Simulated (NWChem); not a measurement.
Ionisation of hexafluorobenzene (C6F6)

SMILES: Fc1c(c(F)c(c(F)c1F)F)F
```xyz
12

F      2.7130     0.0000     0.0000
C      1.3941     0.0000     0.0000
C      0.6970     0.0000     1.2073
F      1.3565     0.0000     2.3495
C     -0.6970     0.0000     1.2073
F     -1.3565     0.0000     2.3495
C     -1.3941     0.0000     0.0000
F     -2.7130     0.0000     0.0000
C     -0.6970     0.0000    -1.2073
F     -1.3565     0.0000    -2.3495
C      0.6970     0.0000    -1.2073
F      1.3565     0.0000    -2.3495
```
Charge 0, spin multiplicity 1.

Program: NWChem. Structure: optimised with PBE0/def2-SVP, held to D2h symmetry and with no frequency check, so it may be a saddle point.

Basis set: def2-SVP. The species with one electron less has spin multiplicity 2 and keeps the geometry of the parent. Δ marks differences of total energies (open shells unrestricted). −ε marks an orbital energy of the parent. That orbital need not have the symmetry of the hole or added electron in the Δ rows.

B3LYP has NWChem's definition, with VWN1-RPA local correlation. The stability of the SCF solutions was not checked.

**Question.** Order these methods by the first vertical ionisation energy they give, lowest first: −ε(HOMO) of BLYP, −ε(HOMO) of HF, −ε(HOMO) of B3LYP, −ε(HOMO) of M06-2X, −ε(HOMO) of PBE, ΔB3LYP.

**Answer.** −ε(HOMO) of BLYP (6.16 eV), −ε(HOMO) of PBE (6.36 eV), −ε(HOMO) of B3LYP (7.51 eV), −ε(HOMO) of M06-2X (9.08 eV), ΔB3LYP (9.79 eV), −ε(HOMO) of HF (10.68 eV)
